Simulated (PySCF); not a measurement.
# C3H8NSi−: NMR shifts and electronic excitations in gas and solvents, part 2 of 2

PySCF 2.14.0. Atoms count from 0. Earlier steps stand in the parts before.

**5. Excited states and response: PBE0/def2-SVPD**

The job: settings as JSON, then the geometry in Å.

```
{"job": {"kind": "uv", "xc": "PBE0", "basis": "def2-SVPD", "dynamic": true, "nstates": 6, "ntriplets": 0}, "charge": -1, "multiplicity": 1}
C     -2.312502     0.736489     0.262691
C     -1.369031    -0.138638    -0.099020
C      0.079914    -0.093500     0.287750
N      0.935782    -0.120651    -0.861798
Si     2.740993    -0.469782    -0.726963
H     -2.074941     1.579534     0.922148
H     -3.348815     0.651330    -0.081255
H     -1.623339    -0.958757    -0.784307
H      0.242950     0.764367     0.986942
H      0.308496    -0.996509     0.886031
H      0.751173     0.682837    -1.457371
H      2.581362    -1.861148    -0.038979
H      3.027708     0.227339     0.658989
```

With the program's defaults for keys left out, this is: TDDFT PBE0/def2-SVPD, vertical, gas phase, core orbitals frozen in the response.

The log of the run:

```text
coarse grid: 10904 points
cycle   1  E = -462.6821812653  dE =  1.700e-01  |g| = 4.606e-01  |ddm| = 4.820e+00
cycle   2  E = -462.6334630450  dE =  4.872e-02  |g| = 6.772e-01  |ddm| = 6.473e+00
cycle   3  E = -462.7509681762  dE = -1.175e-01  |g| = 1.124e-01  |ddm| = 3.585e+00
cycle   4  E = -462.7540695689  dE = -3.101e-03  |g| = 2.824e-02  |ddm| = 3.900e-01
cycle   5  E = -462.7542391397  dE = -1.696e-04  |g| = 1.351e-02  |ddm| = 8.104e-02
cycle   6  E = -462.7542888962  dE = -4.976e-05  |g| = 3.204e-03  |ddm| = 4.330e-02
cycle   7  E = -462.7542913607  dE = -2.465e-06  |g| = 8.788e-04  |ddm| = 1.260e-02
final grid: 99520 points
cycle   8  E = -462.8119400970  dE = -2.571e-05  |g| = 6.733e-03  |ddm| = 1.415e-01
cycle   9  E = -462.8119309753  dE =  9.122e-06  |g| = 9.010e-03  |ddm| = 4.124e-02
cycle  10  E = -462.8119519464  dE = -2.097e-05  |g| = 1.409e-03  |ddm| = 1.978e-02
cycle  11  E = -462.8119524473  dE = -5.009e-07  |g| = 1.683e-04  |ddm| = 3.442e-03
cycle  12  E = -462.8119524542  dE = -6.897e-09  |g| = 7.102e-05  |ddm| = 7.412e-04
cycle  13  E = -462.8119524553  dE = -1.100e-09  |g| = 3.086e-05  |ddm| = 2.626e-04
cycle  14  E = -462.8119524555  dE = -2.418e-10  |g| = 4.788e-06  |ddm| = 1.359e-04
converged SCF energy = -462.8119524555

Static polarisability (au): isotropic 106.716, principal 88.463 93.364 138.323

Singlet excitations
state   eV       nm        f      main configurations
  1   2.7584    449.5   0.01470   H->L 1.00
  2   3.2763    378.4   0.00992   H->L+1 0.96
  3   3.8901    318.7   0.07549   H->L+3 0.62, H->L+2 0.30
  4   4.0433    306.6   0.03458   H-1->L 0.98
  5   4.0565    305.6   0.00909   H->L+2 0.68, H->L+3 0.31
  6   4.3987    281.9   0.11957   H->L+4 0.69, H->L+5 0.28
```

Run time: 43 s. Hardware: 1 thread, shared host.

The orbitals next to the gap, with their largest atomic shares:

| orbital | eV | atoms |
| --- | --- | --- |
| HOMO−3 | -4.22 | C0 37 %, C1 31 %, C2 7 % |
| HOMO−2 | -3.22 | Si4 32 %, H11 24 %, N3 16 % |
| HOMO−1 | -1.60 | N3 49 %, Si4 14 %, H12 12 % |
| HOMO | 0.02 | Si4 68 %, H12 11 %, H11 9 % |
| LUMO | 3.54 | C1 35 %, C0 34 %, H6 7 % |
| LUMO+1 | 3.89 | C0 43 %, H6 22 %, H5 16 % |
| LUMO+2 | 4.72 | H7 31 %, C1 22 %, H5 15 % |

With each of the 6 states as a Gaussian band of 0.4 eV half-width at 1/e, the curve within the window shown has maxima at 431 nm (ε 700), 295 nm (ε 7,000) L/(mol cm). Beyond the last state computed it falls off for lack of states. The curve at chosen wavelengths:

nm, ε (L/mol/cm) and a bar:
```
      264       2933 #############
      276       5388 #######################
      289       6835 ##############################
      301       6891 ##############################
      314       6058 ##########################
      326       4754 #####################
      338       3316 ##############
      351       2049 #########
      363       1309 #####
      376        896 ####
      388        737 ###
      400        686 ###
      413        686 ###
      425        697 ###
      438        695 ###
      450        670 ###
      462        621 ##
      475        545 ##
      487        464 ##
      500        375 #
      512        298 #
      524        230 #
      537        170 
      549        126 
      562         89 
      574         64
```

Further results of this job:

```
           property  computed
polarisability (Å³)     15.81
 HOMO–LUMO gap (eV)      3.52
      −ε(HOMO) (eV)     -0.02
C6 with itself (au)      3140
```

**6. Ultraviolet spectrum: PBE0/def2-SVPD in dimethylsulfoxide**

Same as in step 5 but for these lines:

```diff
@@ -1,2 +1,2 @@
-{"job": {"kind": "uv", "xc": "PBE0", "basis": "def2-SVPD", "dynamic": true, "nstates": 6, "ntriplets": 0}, "charge": -1, "multiplicity": 1}
+{"job": {"kind": "uv", "xc": "PBE0", "basis": "def2-SVPD", "solvent": "dimethylsulfoxide", "nstates": 6, "ntriplets": 0}, "charge": -1, "multiplicity": 1}
 C     -2.312502     0.736489     0.262691
```

Method: TDDFT PBE0/def2-SVPD, vertical, IEF-PCM dimethylsulfoxide (non-equilibrium linear response), core orbitals frozen in the response.

The log of the run:

```text
coarse grid: 10904 points
cycle   1  E = -462.7819185288  dE =  7.074e-02  |g| = 4.353e-01  |ddm| = 4.838e+00
cycle   2  E = -462.7538405809  dE =  2.808e-02  |g| = 5.958e-01  |ddm| = 4.334e+00
cycle   3  E = -462.8413676033  dE = -8.753e-02  |g| = 9.095e-02  |ddm| = 2.459e+00
cycle   4  E = -462.8433543511  dE = -1.987e-03  |g| = 2.396e-02  |ddm| = 2.484e-01
cycle   5  E = -462.8434987855  dE = -1.444e-04  |g| = 8.453e-03  |ddm| = 6.851e-02
cycle   6  E = -462.8435185068  dE = -1.972e-05  |g| = 2.924e-03  |ddm| = 2.800e-02
cycle   7  E = -462.8435210340  dE = -2.527e-06  |g| = 9.344e-04  |ddm| = 1.062e-02
final grid: 99520 points
cycle   8  E = -462.9010641226  dE = -2.623e-05  |g| = 6.423e-03  |ddm| = 1.280e-01
cycle   9  E = -462.9010578268  dE =  6.296e-06  |g| = 8.231e-03  |ddm| = 3.892e-02
cycle  10  E = -462.9010750883  dE = -1.726e-05  |g| = 1.210e-03  |ddm| = 1.867e-02
cycle  11  E = -462.9010754452  dE = -3.569e-07  |g| = 1.291e-04  |ddm| = 3.024e-03
cycle  12  E = -462.9010754501  dE = -4.863e-09  |g| = 4.157e-05  |ddm| = 6.601e-04
cycle  13  E = -462.9010754505  dE = -4.087e-10  |g| = 2.093e-05  |ddm| = 2.029e-04
converged SCF energy = -462.9010754505

Static polarisability (au): isotropic 148.594, principal 133.364 140.653 171.764

Singlet excitations
state   eV       nm        f      main configurations
  1   4.1065    301.9   0.06209   H->L 0.90
  2   4.5024    275.4   0.16378   H->L+1 0.87
  3   4.8707    254.6   0.16487   H->L+2 0.90
  4   4.9515    250.4   0.02753   H-1->L 0.94
  5   5.3625    231.2   0.21489   H->L+4 0.61, H->L+3 0.33
  6   5.4835    226.1   0.00108   H-1->L+1 0.93
```

Wall time 35 s (1 thread, shared host).

Key values: HOMO -4.68 eV, LUMO 0.30 eV; lowest singlet 4.11 eV.

**7. Excited states and response: PBE0/def2-SVPD in methanol**

Same as in step 6 but for these lines:

```diff
@@ -1,2 +1,2 @@
-{"job": {"kind": "uv", "xc": "PBE0", "basis": "def2-SVPD", "solvent": "dimethylsulfoxide", "nstates": 6, "ntriplets": 0}, "charge": -1, "multiplicity": 1}
+{"job": {"kind": "uv", "xc": "PBE0", "basis": "def2-SVPD", "solvent": "methanol", "nstates": 6, "ntriplets": 0}, "charge": -1, "multiplicity": 1}
 C     -2.312502     0.736489     0.262691
```

With the program's defaults for keys left out, this is: TDDFT PBE0/def2-SVPD, vertical, IEF-PCM methanol (non-equilibrium linear response), core orbitals frozen in the response.

The log of the run:

```text
coarse grid: 10904 points
cycle   1  E = -462.7809027593  dE =  7.175e-02  |g| = 4.355e-01  |ddm| = 4.838e+00
cycle   2  E = -462.7526317527  dE =  2.827e-02  |g| = 5.965e-01  |ddm| = 4.335e+00
cycle   3  E = -462.8404086688  dE = -8.778e-02  |g| = 9.112e-02  |ddm| = 2.459e+00
cycle   4  E = -462.8424021513  dE = -1.993e-03  |g| = 2.398e-02  |ddm| = 2.487e-01
cycle   5  E = -462.8425462244  dE = -1.441e-04  |g| = 8.494e-03  |ddm| = 6.831e-02
cycle   6  E = -462.8425660773  dE = -1.985e-05  |g| = 2.919e-03  |ddm| = 2.788e-02
cycle   7  E = -462.8425685718  dE = -2.494e-06  |g| = 9.256e-04  |ddm| = 1.046e-02
final grid: 99520 points
cycle   8  E = -462.9001131944  dE = -2.622e-05  |g| = 6.423e-03  |ddm| = 1.280e-01
cycle   9  E = -462.9001068766  dE =  6.318e-06  |g| = 8.236e-03  |ddm| = 3.884e-02
cycle  10  E = -462.9001241574  dE = -1.728e-05  |g| = 1.211e-03  |ddm| = 1.864e-02
cycle  11  E = -462.9001245150  dE = -3.576e-07  |g| = 1.294e-04  |ddm| = 3.020e-03
cycle  12  E = -462.9001245198  dE = -4.837e-09  |g| = 4.195e-05  |ddm| = 6.544e-04
cycle  13  E = -462.9001245202  dE = -4.098e-10  |g| = 2.115e-05  |ddm| = 2.018e-04
converged SCF energy = -462.9001245202

Static polarisability (au): isotropic 147.593, principal 132.235 139.487 171.058

Singlet excitations
state   eV       nm        f      main configurations
  1   4.1046    302.1   0.05341   H->L 0.92
  2   4.5095    274.9   0.14757   H->L+1 0.89
  3   4.8847    253.8   0.16560   H->L+2 0.88
  4   4.9459    250.7   0.02094   H-1->L 0.92
  5   5.3962    229.8   0.16169   H->L+3 0.48, H->L+4 0.45
  6   5.4852    226.0   0.00087   H-1->L+1 0.92
```

Run time: 34 s. Hardware: 1 thread, shared host.

Key values: HOMO -4.63 eV, LUMO 0.33 eV; lowest singlet 4.10 eV.

**8. Comparing the runs: NMR shifts**

Shifts (ppm) of some atoms, chosen among heavy atoms and hydrogens apart, with basis size and wall time:

| run | C1 | C0 | C2 | H5 | H6 | N3 | Si4 | functions | time |
| --- | --- | --- | --- | --- | --- | --- | --- | --- | --- |
| PBE0/pcSseg-1 in dimethylsulfoxide | 156.0 | 117.3 | 67.1 | 5.27 | 5.06 | 35.1 | -43.6 | 132 | 30 s |
| PBE0/pcSseg-1 in methanol | 156.1 | 117.1 | 67.1 | 5.26 | 5.05 | 35.1 | -43.5 | 132 | 24 s |

The continuum's effect on the ground state:

```csv
solvent,ε,polarisation energy (Eh)
methanol,32.61,-0.0926
dimethylsulfoxide,46.83,-0.0936
```

**9. Run by run: electronic excitations**

Excitations and ground-state properties, with basis size and wall time:

```
                                run  lowest singlet (eV)  brightest (eV)      f  gap (eV)  α (Å³)  functions  time
                     PBE0/def2-SVPD                 2.76            4.40  0.120      3.52   15.81        168  43 s
PBE0/def2-SVPD in dimethylsulfoxide                 4.11            5.36  0.215      4.99   22.02        168  35 s
         PBE0/def2-SVPD in methanol                 4.10            4.88  0.166      4.97   21.87        168  34 s
```

The continuum's effect on the ground state:

| solvent | ε | polarisation energy (Eh) |
| --- | --- | --- |
| methanol | 32.61 | -0.0926 |
| dimethylsulfoxide | 46.83 | -0.0937 |

**10. Summary of results**

What follows sums up all 2 parts.

```
                                                                                 quantity                                    value
                                                                              point group                                       C1
                                                     rotational constants (main isotopes)                    20.33, 1.44, 1.42 GHz
                                ¹³C shifts against TMS (PBE0/pcSseg-1, dimethylsulfoxide)                   156.0, 117.3, 67.1 ppm
¹H shifts against TMS (PBE0/pcSseg-1, dimethylsulfoxide, means over atoms taken as alike)  6.21, 5.27, 5.06, 4.13, 3.15, -1.37 ppm
                                ¹⁵N shifts against NH3 (PBE0/pcSseg-1, dimethylsulfoxide)                                 35.1 ppm
                               ²⁹Si shifts against TMS (PBE0/pcSseg-1, dimethylsulfoxide)                                -43.6 ppm
                                                          lowest singlet (PBE0/def2-SVPD)              2.76 eV (449 nm), f = 0.015
                                                 brightest single state of those computed              state 6, 4.40 eV, f = 0.120
                                                                 range of the shift of C0                       117.1 to 117.3 ppm
                                                              range of the lowest singlet                          2.76 to 4.11 eV
```

The optimisation took 8 steps and gained 0.299 eV; among the close pairs (by a distance rule), N3–Si4 changed most, from 1.761 to 1.844 Å. No frequency check was run at this level, so the end point may be a saddle. At PBE0/pcSseg-1: The largest span, 297 ppm, is at Si4, where the paramagnetic term is -482 ppm. The first singlet state (HOMO→LUMO 1.00) lies at 2.76 eV and is weak; of the 6 states computed, the strongest absorption comes from state 6 at 4.40 eV (the last computed, so partners may be missing). State 1 absorbs in the visible (449 nm). The lowest singlet lies above −ε(HOMO); no detachment energy was computed, so the anion's states may not be bound. Across the 2 runs the shift of C0 moves most, between 117.1 (PBE0/pcSseg-1 in methanol) and 117.3 ppm (PBE0/pcSseg-1 in dimethylsulfoxide). The continuum holds electrostatics alone: no hydrogen bonds to the solvent, and the gas-phase geometry is kept. The lowest singlet runs from 2.76 eV (PBE0/def2-SVPD) to 4.11 eV (PBE0/def2-SVPD in dimethylsulfoxide), while the orbital gap spans 3.52 to 4.99 eV. The lowest state need not be the same one in every run. At PBE0/def2-SVPD the HOMO lies above zero (+0.02 eV), as often for anions in the gas phase: self-interaction error lifts it, or the electron is held by the finite basis alone; counter-ions and solvent are missing.
